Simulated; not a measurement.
**YbSb: what the functional changes**

How much do pressure and electronic structure of YbSb hang on the functional? The cell is held and solved under LDA, PBEsol, r²SCAN. Some runs scale the volume too.

Computed with an electronic-structure code (DFT, scalar-relativistic, functionals as named in each step, unless a step's input says otherwise).

2 further runs of the same task are left out: 1 that didn't finish, 1 set aside as unsound or not needed.

**1. The system as given**

The structure is cubic, space group Fm-3m (No. 225). The conventional cell has a = 6.239 Å, b = 6.239 Å, c = 6.239 Å, α = 90.00°, β = 90.00°, γ = 90.00°. Yb (site symmetry m-3m) is surrounded by 6 Sb at 3.12 Å. Sb (site symmetry m-3m) has 6 Yb at 3.12 Å as nearest neighbours.

As a file:

```cif
data_structure
_symmetry_space_group_name_H-M 'P 1'
_symmetry_Int_Tables_number 1
_cell_length_a 4.4114
_cell_length_b 4.4114
_cell_length_c 4.4114
_cell_angle_alpha 60.000
_cell_angle_beta 60.000
_cell_angle_gamma 60.000
_cell_volume 60.70
loop_
_atom_site_label
_atom_site_type_symbol
_atom_site_fract_x
_atom_site_fract_y
_atom_site_fract_z
_atom_site_occupancy
Yb1 Yb 0.00000 0.00000 0.00000 1
Sb1 Sb 0.50000 0.50000 0.50000 1
```

Atoms are numbered in the order of the input: Yb1, Sb2.

**2. LDA, LAPW**

The input, input.yaml:

```yaml
crystal:
  lattice:
    - [0.0, 3.1193494323, 3.1193494323]
    - [3.1193494323, 0.0, 3.1193494323]
    - [3.1193494323, 3.1193494323, 0.0]
  atoms:
    - { symbol: Yb, position: [0.0, 0.0, 0.0] }
    - { symbol: Sb, position: [0.5, 0.5, 0.5] }
kpoints:
  mp_grid: { grid: [9, 9, 9] }
  band_path:
    path:
      - [0.0, 0.0, 0.0]
      - [0.5, 0.0, 0.5]
      - [0.625, 0.25, 0.625]
      - [0.375, 0.375, 0.75]
      - [0.0, 0.0, 0.0]
      - [0.5, 0.5, 0.5]
      - [0.5, 0.25, 0.75]
      - [0.5, 0.0, 0.5]
    npoints: 5
scf:
  occupations: { method: fermi_dirac, width: 0.05 }
hamiltonian:
  xc: lda
  pseudopotentials: { kind: all_electron, lapw: { basis_error: 0.001 } }
output:
  forces: true
  stress: true
  eigenvalues: true
```

Command:

```console
> dft run input.yaml --threads 1 --pin off --max-ram 2048MiB --backend cpu --events-out ev --progress --plain --runs-dir out
```

Standard output (excerpt; [...] marks lines left out):

```text
LAPW: plane waves up to 7.795 Å⁻¹, error target 1.0e-3 eV per atom; small_component_spin mean_spin; Sb in spheres of 1.451 Å, 23 of its electrons in bands, Dirac shells []; Yb in spheres of 1.668 Å, 34 of its electrons in bands, Dirac shells []
[...]
Pseudopotentials: kind: all_electron
Pseudopotential: Yb, LAPW, valence charge 34, Koelling and Harmon's equation, gaussian nucleus
Pseudopotential: Sb, LAPW, valence charge 23, Koelling and Harmon's equation, gaussian nucleus
Functional definition: SPW92
[...]
Crystal: 2 atoms, lattice volume = 60.705 Å³
Basis set: ecut = 231.4961429135719 eV, 531 PW (Γ), exchange–correlation at level 2
Bands: 35, of which v1, the nominal top of the filled ones, is band 29 counted from 1 (28 counted from 0)
Symmetry: 48 space group operations
Space group: Fm-3m (ITA 225), of the structure as read, at distance tolerance 3.9e-5 Å
k-points: 35 of 729
[...]
SCF iter   1: F=—  HF=-558533.923170 eV  |F-HF|=—  |Δ(HF+E_count)|=         —  Δρ=5.85e-2  dr2=4.87e0  ethr=8.54e-3  ⟨swp⟩=2.0  Hψ=7805  notcnv=0
[...]
the basis was enlarged: its passes take 57.0 KiB over the memory plan, 1 of 1 planned eigensolver slots
[...]
the basis was enlarged: its passes take 342.0 KiB over the memory plan, 1 of 1 planned eigensolver slots
[...]
SCF iter  14: F=-558530.405780 eV  HF=-558530.405780 eV  |F-HF|=8.15e-10  |Δ(HF+E_count)|=   6.44e-8  Δρ=8.88e-7  dr2=3.55e-10  ethr=4.02e-12 (applied; sched 1.00e-12)  ⟨swp⟩=3.0  Hψ=3799  notcnv=0
[...]
NSCF: frozen V_eff on 36 k-points
SCF converged after 14 iterations
Free energy (F): -558530.405780 eV
[...]
E sigma→0 (E₀):  -558530.388698 eV
Entropy (-TS):   -0.034165 eV (-17.083 meV/atom)
Fermi energy:    12.010229 eV
[...]
--- Forces (eV/Å), atoms counted from 1 ---
  atom   1  Yb    -0.00000000    -0.00000000    -0.00000000
  atom   2  Sb     0.00000000     0.00000000    -0.00000000
[...]
--- Stress (GPa, compression-positive) ---
       -4.387332       0.000000      -0.000000
        0.000000      -4.387332      -0.000000
       -0.000000      -0.000000      -4.387332
  P = ⅓ Tr σ = -4.3873 GPa (-43.873 kbar)
--- Band table (eV; the first three rows and the last of 35) ---
[...]
```

Wall time 26 s (1 thread of Arm Neoverse V1, shared host); peak memory 0.37 GiB.

Result: pressure -4.39 GPa; no gap.

**3. LDA, PAW**

input.yaml: that of step 2 with these lines changed.

```diff
@@ -25,3 +25,3 @@
   xc: lda
-  pseudopotentials: { kind: all_electron, lapw: { basis_error: 0.001 } }
+  pseudopotentials: { kind: paw }
 output:
@@ -30 +30,6 @@
   eigenvalues: true
+  efg: { contact_densities: true }
+  write_density: true
+  write_potential: true
+  elf: true
+  volumetric_format: npy
```

Command:

```console
> dft run input.yaml --threads 1 --pin off --max-ram 2048MiB --backend cpu --events-out ev --progress --plain --runs-dir out
```

Standard output (excerpt; [...] marks lines left out):

```text
Sb, Yb: output.efg is read without spin–orbit coupling, which moves field gradients at and beside such atoms by some per cent and up to a factor of two; PAW files take it under magnetization.noncollinear and magnetization.spin_orbit
[...]
Pseudopotentials: kind: paw
Pseudopotential: Yb, paw, valence charge 24, recommended cutoff 420 eV (normal)
Pseudopotential: Sb, paw, valence charge 15, recommended cutoff 420 eV (normal)
[... 1 set-up line as earlier in the session ...]
[...]
Crystal: 2 atoms, lattice volume = 60.705 Å³
Basis set: ecut = 420 eV, 1243 PW (Γ)
Bands: 24, of which v1, the nominal top of the filled ones, is band 20 counted from 1 (19 counted from 0)
[... 2 set-up lines as earlier in the session ...]
k-points: 35 of 729
[...]
Free energy (F): -19898.226788 eV
[...]
E sigma→0 (E₀):  -19898.209605 eV
Entropy (-TS):   -0.034365 eV (-17.183 meV/atom)
Fermi energy:    9.987450 eV
[...]
--- Forces (eV/Å), atoms counted from 1 ---
  atom   1  Yb    -0.00000000     0.00000000     0.00000000
  atom   2  Sb     0.00000000    -0.00000000    -0.00000000
[...]
--- Stress (GPa, compression-positive) ---
       -4.404846      -0.000000      -0.000000
       -0.000000      -4.404846       0.000000
       -0.000000      -0.000000      -4.404846
  P = ⅓ Tr σ = -4.4048 GPa (-44.048 kbar)
--- PAW observables at the nuclei: V_zz in 10²¹ V/m², potentials from the cell's mean, atoms counted from 1 ---
  atom   1  Yb V_zz =    +0.000000   η = 0.0000   by run symmetry: forbidden
            electrostatic potential = -13559.572858 V   contact ρ = 6404739.102332 e/Å³
  atom   2  Sb V_zz =    -0.000000   η = 0.0000   by run symmetry: forbidden
            electrostatic potential = -8410.842598 V   contact ρ = 1344725.064904 e/Å³
--- Band table (eV; the first three rows and the last of 35) ---
[... band rows left out ...]
[...]
```

Run time: 7.4 s. Hardware: 1 thread of Arm Neoverse V1, shared host; peak memory 0.43 GiB.

Read from it: pressure -4.40 GPa; no gap.

**4. LDA, LAPW, volume × 0.96**

The input, input.yaml:

```yaml
crystal:
  lattice:
    - [0.0, 3.0771908936, 3.0771908936]
    - [3.0771908936, 0.0, 3.0771908936]
    - [3.0771908936, 3.0771908936, 0.0]
  atoms:
    - { symbol: Yb, position: [0.0, 0.0, 0.0] }
    - { symbol: Sb, position: [0.5, 0.5, 0.5] }
kpoints:
  mp_grid: { grid: [9, 9, 9] }
scf:
  occupations: { method: fermi_dirac, width: 0.05 }
hamiltonian:
  xc: lda
  pseudopotentials: { kind: all_electron, lapw: { basis_error: 0.001 } }
output:
  forces: true
  stress: true
  eigenvalues: true
```

Command:

```console
> dft run input.yaml --threads 1 --pin off --max-ram 2048MiB --backend cpu --events-out ev --progress --plain --runs-dir out
```

Standard output (excerpt; [...] marks lines left out):

```text
LAPW: plane waves up to 7.917 Å⁻¹, error target 1.0e-3 eV per atom; small_component_spin mean_spin; Sb in spheres of 1.434 Å, 23 of its electrons in bands, Dirac shells []; Yb in spheres of 1.643 Å, 34 of its electrons in bands, Dirac shells []
[...]
[... 4 set-up lines as earlier in the session ...]
[...]
Crystal: 2 atoms, lattice volume = 58.276 Å³
Basis set: ecut = 238.79341756758328 eV, 531 PW (Γ), exchange–correlation at level 2
Bands: 35, of which v1, the nominal top of the filled ones, is band 29 counted from 1 (28 counted from 0)
[... 2 set-up lines as earlier in the session ...]
k-points: 35 of 729
[...]
the basis was enlarged: its passes take 57.0 KiB over the memory plan, 1 of 1 planned eigensolver slots
[...]
the basis was enlarged: its passes take 342.0 KiB over the memory plan, 1 of 1 planned eigensolver slots
[...]
SCF iter  14: F=-558530.461018 eV  HF=-558530.461018 eV  |F-HF|=1.86e-9  |Δ(HF+E_count)|=   7.88e-8  Δρ=1.92e-7  dr2=4.58e-11  ethr=4.26e-12  ⟨swp⟩=2.0  Hψ=3560  notcnv=0
[...]
SCF converged after 14 iterations
Free energy (F): -558530.461018 eV
[...]
E sigma→0 (E₀):  -558530.444247 eV
Entropy (-TS):   -0.033541 eV (-16.770 meV/atom)
Fermi energy:    12.668824 eV
[...]
--- Forces (eV/Å), atoms counted from 1 ---
  atom   1  Yb    -0.00000000    -0.00000000    -0.00000000
  atom   2  Sb     0.00000000    -0.00000000    -0.00000000
[...]
--- Stress (GPa, compression-positive) ---
       -2.840011       0.000000       0.000000
        0.000000      -2.840011      -0.000000
        0.000000      -0.000000      -2.840011
  P = ⅓ Tr σ = -2.8400 GPa (-28.400 kbar)
--- Band table (eV; the first three rows and the last of 35) ---
[...]
```

Run time: 21 s. Hardware: 1 thread of Arm Neoverse V1, shared host; peak memory 0.36 GiB.

In short: pressure -2.84 GPa; no gap.

**5. LDA, PAW, volume × 0.96**

input.yaml: that of step 4 with these lines changed.

```diff
@@ -14,3 +14,3 @@
   xc: lda
-  pseudopotentials: { kind: all_electron, lapw: { basis_error: 0.001 } }
+  pseudopotentials: { kind: paw }
 output:
@@ -19 +19,6 @@
   eigenvalues: true
+  efg: { contact_densities: true }
+  write_density: true
+  write_potential: true
+  elf: true
+  volumetric_format: npy
```

Command:

```console
> dft run input.yaml --threads 1 --pin off --max-ram 2048MiB --backend cpu --events-out ev --progress --plain --runs-dir out
```

Standard output (excerpt; [...] marks lines left out):

```text
Sb, Yb: output.efg is read without spin–orbit coupling, which moves field gradients at and beside such atoms by some per cent and up to a factor of two; PAW files take it under magnetization.noncollinear and magnetization.spin_orbit
[...]
[... 4 set-up lines as earlier in the session ...]
[...]
Crystal: 2 atoms, lattice volume = 58.276 Å³
Basis set: ecut = 420 eV, 1139 PW (Γ)
Bands: 24, of which v1, the nominal top of the filled ones, is band 20 counted from 1 (19 counted from 0)
[... 2 set-up lines as earlier in the session ...]
k-points: 35 of 729
[...]
Free energy (F): -19898.282283 eV
[...]
E sigma→0 (E₀):  -19898.265418 eV
Entropy (-TS):   -0.033729 eV (-16.865 meV/atom)
Fermi energy:    10.562081 eV
[...]
--- Forces (eV/Å), atoms counted from 1 ---
  atom   1  Yb    -0.00000000     0.00000000    -0.00000000
  atom   2  Sb     0.00000000    -0.00000000    -0.00000000
[...]
--- Stress (GPa, compression-positive) ---
       -2.858036       0.000000       0.000000
        0.000000      -2.858036      -0.000000
       -0.000000       0.000000      -2.858036
  P = ⅓ Tr σ = -2.8580 GPa (-28.580 kbar)
--- PAW observables at the nuclei: V_zz in 10²¹ V/m², potentials from the cell's mean, atoms counted from 1 ---
  atom   1  Yb V_zz =    -0.000000   η = 0.0000   by run symmetry: forbidden
            electrostatic potential = -13560.217162 V   contact ρ = 6404745.722287 e/Å³
  atom   2  Sb V_zz =    +0.000000   η = 0.0000   by run symmetry: forbidden
            electrostatic potential = -8411.514279 V   contact ρ = 1344723.868381 e/Å³
--- Band table (eV; the first three rows and the last of 35) ---
[... band rows left out ...]
[...]
```

Wall time 6.4 s (1 thread of Arm Neoverse V1, shared host); peak memory 0.42 GiB.

This run gives: pressure -2.86 GPa; no gap.

**6. PBEsol, LAPW**

The input, input.yaml:

```yaml
crystal:
  lattice:
    - [0.0, 3.1193494323, 3.1193494323]
    - [3.1193494323, 0.0, 3.1193494323]
    - [3.1193494323, 3.1193494323, 0.0]
  atoms:
    - { symbol: Yb, position: [0.0, 0.0, 0.0] }
    - { symbol: Sb, position: [0.5, 0.5, 0.5] }
kpoints:
  mp_grid: { grid: [9, 9, 9] }
  band_path:
    path:
      - [0.0, 0.0, 0.0]
      - [0.5, 0.0, 0.5]
      - [0.625, 0.25, 0.625]
      - [0.375, 0.375, 0.75]
      - [0.0, 0.0, 0.0]
      - [0.5, 0.5, 0.5]
      - [0.5, 0.25, 0.75]
      - [0.5, 0.0, 0.5]
    npoints: 5
scf:
  occupations: { method: fermi_dirac, width: 0.05 }
hamiltonian:
  xc: pbesol
  pseudopotentials: { kind: all_electron, lapw: { basis_error: 0.001 } }
output:
  forces: true
  stress: true
  eigenvalues: true
```

Command:

```console
> dft run input.yaml --threads 1 --pin off --max-ram 2048MiB --backend cpu --events-out ev --progress --plain --runs-dir out
```

Standard output (excerpt; [...] marks lines left out):

```text
LAPW: plane waves up to 7.795 Å⁻¹, error target 1.0e-3 eV per atom; small_component_spin mean_spin; Sb in spheres of 1.451 Å, 23 of its electrons in bands, Dirac shells []; Yb in spheres of 1.669 Å, 34 of its electrons in bands, Dirac shells []
[...]
[... 3 set-up lines as earlier in the session ...]
Functional definition: PBEsol
[...]
Crystal: 2 atoms, lattice volume = 60.705 Å³
Basis set: ecut = 231.5265898299578 eV, 531 PW (Γ), exchange–correlation at level 2
Bands: 35, of which v1, the nominal top of the filled ones, is band 29 counted from 1 (28 counted from 0)
[... 2 set-up lines as earlier in the session ...]
k-points: 35 of 729
[...]
the basis was enlarged: its passes take 639.5 KiB over the memory plan, 1 of 1 planned eigensolver slots
[...]
SCF iter  14: F=-558718.189275 eV  HF=-558718.189275 eV  |F-HF|=2.56e-9  |Δ(HF+E_count)|=   1.49e-8  Δρ=3.35e-7  dr2=1.55e-10  ethr=3.80e-12 (applied; sched 1.97e-12)  ⟨swp⟩=2.0  Hψ=3569  notcnv=0
[...]
NSCF: frozen V_eff on 36 k-points
SCF converged after 14 iterations
Free energy (F): -558718.189275 eV
[...]
E sigma→0 (E₀):  -558718.171543 eV
Entropy (-TS):   -0.035463 eV (-17.732 meV/atom)
Fermi energy:    12.189025 eV
[...]
--- Forces (eV/Å), atoms counted from 1 ---
  atom   1  Yb    -0.00000000     0.00000000    -0.00000000
  atom   2  Sb     0.00000000    -0.00000000    -0.00000000
[...]
--- Stress (GPa, compression-positive) ---
       -2.592536       0.000000       0.000000
        0.000000      -2.592536      -0.000000
        0.000000      -0.000000      -2.592536
  P = ⅓ Tr σ = -2.5925 GPa (-25.925 kbar)
--- Band table (eV; the first three rows and the last of 35) ---
[...]
```

Wall time 27 s (1 thread of Arm Neoverse V1, shared host); peak memory 0.37 GiB.

Read from it: pressure -2.59 GPa; no gap.

[end of part 1 of 2]
